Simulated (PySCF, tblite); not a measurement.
**C2H5BF2OS: geometry, infrared bands and NMR shifts**

Aim: predict the infrared bands and NMR shifts of C2H5BF2OS (`CSBOC(F)F`).

The runs use tblite 0.8.0 and PySCF 2.14.0, with density-fitted response routines of our own; the level of theory stands in each step. All values are computed, except where a source is named. Atoms count from 0, in the outputs and in this text.

**1. The starting structure**

12 atoms, charge 0, multiplicity 1; geometry from: force field or distance geometry start.

Bonds of the start (Å): C0–S1 1.83, S1–B2 1.85, B2–O3 1.48, O3–C4 1.40, C4–F5 1.37, C4–F6 1.41, C0–H7 1.11, C0–H8 1.10, C0–H9 1.10, B2–H10 1.21, C4–H11 1.10.

**2. Geometry optimisation with GFN2-xTB**

The job: settings as JSON, then the geometry in Å.

```
{"job": {"kind": "relax", "xc": "GFN2-xTB", "basis": "xTB"}, "charge": 0, "multiplicity": 1}
C      2.515200     0.080700     0.619500
S      0.958500     0.306000     1.546100
B     -0.378900     0.673300     0.326000
O     -0.873000    -0.294600    -0.684400
C     -2.200700    -0.551000    -0.314200
F     -2.349800    -1.906900    -0.198300
F     -2.969300    -0.173400    -1.435400
H      2.912600    -0.927900     0.853400
H      2.257600     0.070800    -0.445100
H      3.225200     0.876100     0.896400
H     -0.588400     1.816500     0.002500
H     -2.507800     0.029800     0.572100
```

Run with:

```
> OMP_NUM_THREADS=1 python probes_run.py task.json out
```

This one command runs all jobs of the session in turn.

Standard output:

```text
step      E/eV     max force
  0    -675.99210    3.055
  1    -676.34871    1.769
  2    -676.54129    1.209
  3    -676.61696    1.032
  4    -676.68860    0.770
  5    -676.71245    0.530
  6    -676.73240    0.456
  7    -676.75005    0.490
  8    -676.78057    0.696
  9    -676.81848    0.912
 10    -676.87624    0.933
 11    -676.96451    0.802
 12    -677.07788    1.098
 13    -677.17269    1.095
 14    -677.24041    0.739
 15    -677.29215    1.232
 16    -677.35907    0.600
 17    -677.40451    0.532
 18    -677.45196    0.534
 19    -677.49503    0.588
 20    -677.52854    0.542
 21    -677.55100    0.450
 22    -677.57533    0.469
 23    -677.60339    0.647
 24    -677.63345    0.559
 25    -677.66042    0.442
 26    -677.68317    0.419
 27    -677.71110    0.514
 28    -677.73853    0.442
 29    -677.76124    0.326
 30    -677.77533    0.374
 31    -677.78736    0.347
 32    -677.79902    0.270
 33    -677.80707    0.187
 34    -677.81295    0.208
 35    -677.81738    0.191
 36    -677.82110    0.158
 37    -677.82505    0.178
 38    -677.82858    0.173
 39    -677.83218    0.186
 40    -677.83606    0.183
 41    -677.84125    0.181
 42    -677.84849    0.242
 43    -677.85705    0.260
 44    -677.86498    0.202
 45    -677.87036    0.157
 46    -677.87368    0.126
 47    -677.87636    0.121
 48    -677.87811    0.087
 49    -677.87901    0.089
 50    -677.87957    0.077
 51    -677.88028    0.074
 52    -677.88151    0.100
 53    -677.88270    0.100
 54    -677.88384    0.089
 55    -677.88490    0.093
 56    -677.88599    0.089
 57    -677.88694    0.076
 58    -677.88763    0.082
 59    -677.88811    0.055
 60    -677.88840    0.043
 61    -677.88859    0.033
 62    -677.88873    0.036
 63    -677.88887    0.052
 64    -677.88905    0.057
 65    -677.88925    0.046
 66    -677.88940    0.031
 67    -677.88948    0.018
 68    -677.88953    0.015
 69    -677.88957    0.016
 70    -677.88958    0.009
```

Step by step: (not every step is listed)

```tsv
step	energy from step 0 (eV)	largest force (eV/Å)
0	0.0000	3.0546
1	-0.3566	1.7690
2	-0.5492	1.2086
3	-0.6249	1.0324
4	-0.6965	0.7703
5	-0.7203	0.5295
6	-0.7403	0.4561
7	-0.7579	0.4904
8	-0.7885	0.6964
13	-1.1806	1.0954
18	-1.4599	0.5342
23	-1.6113	0.6469
28	-1.7464	0.4419
33	-1.8150	0.1871
38	-1.8365	0.1735
43	-1.8649	0.2599
48	-1.8860	0.0874
53	-1.8906	0.1002
58	-1.8955	0.0816
63	-1.8968	0.0519
65	-1.8971	0.0459
66	-1.8973	0.0305
67	-1.8974	0.0182
68	-1.8974	0.0153
69	-1.8975	0.0156
70	-1.8975	0.0094
```

Close pairs (by a distance rule), those that changed most:

```tsv
bond	before (Å)	after (Å)	change (Å)
B2–O3	1.484	1.367	-0.117
S1–B2	1.847	1.761	-0.086
O3–C4	1.402	1.341	-0.060
C4–F6	1.411	1.354	-0.057
B2–H10	1.206	1.172	-0.034
C0–H7	1.109	1.085	-0.024
C4–F5	1.369	1.345	-0.024
C0–H9	1.102	1.084	-0.017
```

The next job starts from the end point, and lists it.

**3. Vibrational analysis with GFN2-xTB**

The job: settings as JSON, then the geometry in Å.

```
{"job": {"kind": "ir", "xc": "GFN2-xTB", "basis": "xTB"}, "charge": 0, "multiplicity": 1}
C      2.201008    -0.049019     0.391857
S      1.302836     1.421014     1.000851
B     -0.371906     1.019177     0.632210
O     -0.613012    -0.190394     0.043383
C     -1.826718    -0.603201    -0.351735
F     -1.847763    -1.947377    -0.373072
F     -2.074964    -0.207854    -1.622906
H      1.942191    -0.902602     1.008802
H      1.926505    -0.231577    -0.640789
H      3.259488     0.170855     0.473201
H     -1.230217     1.770625     0.901735
H     -2.666249    -0.250332     0.275155
```

Standard output:

```text
mode    cm-1     km/mol
  1      -2.7      4.78
  2      65.3      0.24
  3      87.2      0.84
  4     109.2      7.83
  5     210.0      8.14
  6     233.0      2.32
  7     324.4      1.99
  8     465.3      7.14
  9     486.8     18.41
 10     609.0     17.16
 11     719.0      8.84
 12     732.9     69.17
 13     813.2     34.52
 14     945.8      0.87
 15     959.1     23.54
 16    1002.6    247.24
 17    1033.2    101.87
 18    1053.4    244.98
 19    1113.9     10.45
 20    1200.5    826.89
 21    1268.4     41.62
 22    1292.2     34.85
 23    1313.8      0.56
 24    1437.6      8.04
 25    1442.4      6.80
 26    2627.4     93.33
 27    2867.6     60.13
 28    3050.2      1.14
 29    3059.9      2.51
 30    3072.4      1.35
```

Which atoms move in the most intense modes:

```tsv
cm⁻¹	km/mol	atoms
733	69.2	H10 65 %, B2 26 %
1003	247.2	C4 60 %, F6 29 %
1033	101.9	H10 51 %, O3 16 %, C4 12 %
1053	245.0	C4 52 %, F5 23 %, O3 12 %
1200	826.9	O3 51 %, B2 26 %, C4 19 %
1268	41.6	H11 86 %, C4 11 %
2627	93.3	H10 92 %
2868	60.1	H11 94 %
```

**4. NMR shieldings: PBE0/pcSseg-1**

The job, as its differences from that of step 3:

```diff
@@ -1,2 +1,2 @@
-{"job": {"kind": "ir", "xc": "GFN2-xTB", "basis": "xTB"}, "charge": 0, "multiplicity": 1}
+{"job": {"kind": "nmr", "xc": "PBE0", "basis": "pcSseg-1"}, "charge": 0, "multiplicity": 1}
 C      2.201008    -0.049019     0.391857
```

With the program's defaults for keys left out, this is: GIAO PBE0/pcSseg-1 NMR shielding, non-relativistic, gas phase.

Standard output:

```text
coarse grid: 11240 points
cycle   1  E = -776.4723941177  dE =  9.910e-01  |g| = 8.582e-01  |ddm| = 2.955e+00
cycle   2  E = -776.3647530259  dE =  1.076e-01  |g| = 1.215e+00  |ddm| = 1.032e+00
cycle   3  E = -776.5960894330  dE = -2.313e-01  |g| = 4.812e-02  |ddm| = 6.108e-01
cycle   4  E = -776.5963837432  dE = -2.943e-04  |g| = 3.508e-02  |ddm| = 7.384e-02
cycle   5  E = -776.5966251350  dE = -2.414e-04  |g| = 9.888e-03  |ddm| = 3.190e-02
cycle   6  E = -776.5966409555  dE = -1.582e-05  |g| = 2.265e-03  |ddm| = 7.219e-03
cycle   7  E = -776.5966417872  dE = -8.317e-07  |g| = 4.072e-04  |ddm| = 1.745e-03
final grid: 106648 points
cycle   8  E = -776.6607562313  dE = -3.789e-05  |g| = 9.285e-03  |ddm| = 2.146e-02
cycle   9  E = -776.6607461715  dE =  1.006e-05  |g| = 1.189e-02  |ddm| = 1.290e-02
cycle  10  E = -776.6607736853  dE = -2.751e-05  |g| = 6.006e-04  |ddm| = 7.313e-03
cycle  11  E = -776.6607737424  dE = -5.711e-08  |g| = 2.703e-04  |ddm| = 6.530e-04
cycle  12  E = -776.6607737575  dE = -1.516e-08  |g| = 8.496e-05  |ddm| = 2.738e-04
cycle  13  E = -776.6607737589  dE = -1.316e-09  |g| = 2.212e-05  |ddm| = 6.621e-05
cycle  14  E = -776.6607737589  dE = -8.208e-11  |g| = 5.475e-06  |ddm| = 1.848e-05
converged SCF energy = -776.6607737589

GIAO shielding tensors (ppm)
atom      isotropic    diamagn.    paramagn.     s11        s22        s33       span
  0 C      172.171     251.708     -79.536    164.122    166.020    186.372     22.249
  1 S      511.425    1058.604    -547.180    290.936    598.914    644.424    353.488
  2 B       56.268     195.433    -139.165     -0.292     67.321    101.776    102.068
  3 O      114.588     401.173    -286.584     36.939     49.388    257.439    220.500
  4 C       63.253     231.347    -168.094     49.498     66.248     74.015     24.517
  5 F      269.143     470.819    -201.676    178.878    281.196    347.354    168.476
  6 F      250.447     471.875    -221.428    147.698    257.357    346.286    198.588
  7 H       29.308      31.186      -1.878     24.486     27.120     36.317     11.831
  8 H       29.076      31.882      -2.806     23.875     27.917     35.437     11.562
  9 H       29.815      29.062       0.752     24.236     27.360     37.849     13.613
 10 H       26.044      29.515      -3.471     24.366     25.239     28.527      4.161
 11 H       24.947      25.770      -0.823     22.413     23.319     29.109      6.696
```

Wall time 34 s (1 thread of Arm Neoverse N1, shared host); peak memory 0.71 GiB.

Shifts follow as δ = σ(reference) − σ, with reference shieldings (ppm) from runs at the same level and on the same kind of geometry: ¹H TMS 31.72, ¹³C TMS 186.9, ¹⁹F CFCl3 170.9, ¹⁷O H2O 336.1, ¹¹B BF3·OEt2 100.1, ³³S CS2 504. The references are single molecules in the gas phase, so shifts against H2O, NH3, PH3, H3PO4 or CFCl3 are not on the usual liquid scales and can be off by tens of ppm. Atoms listed in one row are averaged.

```tsv
atoms	environment	σ (ppm)	δ (ppm)	δ scaled to CDCl3
C4	sp3 CH bonded to 2 F and O	63.3	123.7	118.8
C0	methyl carbon bonded to S	172.2	14.8	8.1
H11	hydrogen on an sp3 CH bonded to 2 F and O	24.95	6.77	6.49
H10	hydrogen on a boron bonded to O, S	26.04	5.67	–
H7, H8, H9	hydrogen on a methyl carbon bonded to S	29.40	2.32	2.29
S1	sulfur bonded to C, B	511	-8	–
B2	boron bonded to O, S, H	56.3	43.8	–
O3	oxygen bonded to C, B	114.6	221.5	–
F5, F6	fluorine of a CF2 group	259.8	-88.8	–
```

The scaled column applies a straight-line fit of computed shieldings to shifts measured in CDCl3, with any fitted terms for Cl, Br or S neighbours, and one for carbons that bear F (root-mean-square error 0.16 ppm for H, 1.9 ppm for C).

Charges from the same density, by scheme (e):

```tsv
atoms	Mulliken	IAO	Hirshfeld	ESP fit
C0	-0.38	-0.50	-0.11	-0.23
S1	-0.17	0.12	-0.01	-0.21
B2	0.31	0.07	0.13	0.23
O3	-0.47	-0.37	-0.15	-0.17
C4	0.70	0.62	0.21	0.38
F5, F6	-0.29	-0.30	-0.11	-0.21
```

Mayer bond orders: C0–S1 1.00, S1–B2 1.26, B2–O3 1.08, O3–C4 1.00, C4–F5 1.01, C4–F6 0.98.

Orbitals, density, ELF and potential are computed afterwards from the orbital file.

Frontier orbitals at PBE0/pcSseg-1, with the share of their density that lies nearest to each atom:

```tsv
orbital	energy (eV)	lies on
HOMO	-7.74	S1 72 %; B2 10 %
LUMO	-0.59	B2 48 %; S1 17 %; H10 15 %
```

ELF in a plane through or near 7 of the atoms.

Ten even steps from '0' (0.00) to '9' (1.00):
```
0000000000000000000000000000
0000000000000000000000000000
0000000000000001100000000000
0000000133200039971000000000
0000002578730189998000000000
0000004799752299998000000000
0000003782628339981000000000
0000000562829292510154000000
0000000165267215302887200000
0001899768720374755984100000
0003999941510574754561000000
0002999834620588432310000000
0000476335520252036520000000
0000011012100000157752000000
0000000000000000257752000000
0000000000000000023310000000
0000000000000000000000000000
0000000000000000000000000000
0000000000000000000000000000
0000000000000000000000000000
```
The map spans 11.7 Å across and 9.4 Å up, centred on the molecule. Atoms in the plane (x, y in Å): C0 (-2.2, -0.4), S1 (-1.6, 1.4), B2 (0.2, 1.2), O3 (0.6, -0.1), C4 (1.9, -0.4), H9 (-3.3, -0.3), H10 (0.9, 2.1).

On the surface of density 0.002 e/bohr³ the electrostatic potential runs from -0.73 V near F6 to 1.45 V near H11.

**5. Summary of results**

| quantity | value |
| --- | --- |
| strongest single infrared mode (GFN2-xTB) | 1200 cm⁻¹, 827 km/mol |
| zero-point energy (GFN2-xTB) | 48.0 kcal/mol |
| ¹³C shifts against TMS (PBE0/pcSseg-1) | 123.7, 14.8 ppm |
| ¹H shifts against TMS (PBE0/pcSseg-1, means over atoms taken as alike) | 6.77, 5.67, 2.32 ppm |
| ³³S shifts against CS2 (PBE0/pcSseg-1) | -8 ppm |
| ¹¹B shifts against BF3·OEt2 (PBE0/pcSseg-1) | 43.8 ppm |
| ¹⁷O shifts against H2O (PBE0/pcSseg-1) | 221.5 ppm |
| ¹⁹F shifts against CFCl3 (PBE0/pcSseg-1, means over atoms taken as alike) | -88.8 ppm |
| surface potential, least and greatest | -0.73 V and 1.45 V |

What this shows: Relaxing lowered the energy by 1.897 eV in 70 steps; the close pair that moved most is B2–O3, from 1.484 to 1.367 Å. The lowest mode is slightly imaginary (3i cm⁻¹), a soft motion within the noise of the Hessian, so the minimum is not strictly shown. The strongest single mode, at 1200 cm⁻¹, is spread over several atoms, O3, B2, C4 among them. GFN2-xTB is a fitted tight-binding method: band positions and strengths are rough. Its intensities can rank the bands wrongly. H11 (hydrogen on an sp3 CH bonded to 2 F and O) lies farthest downfield among hydrogen, at 6.77 ppm; its carbon carries F and O, hence the downfield position. At PBE0/pcSseg-1: Shielding is most anisotropic at S1 (span 353 ppm, paramagnetic term -547 ppm). At PBE0/pcSseg-1, counted by nearest atom on the grid, the HOMO lies on S1 72 %; B2 10 %, the LUMO on B2 48 %; S1 17 %.
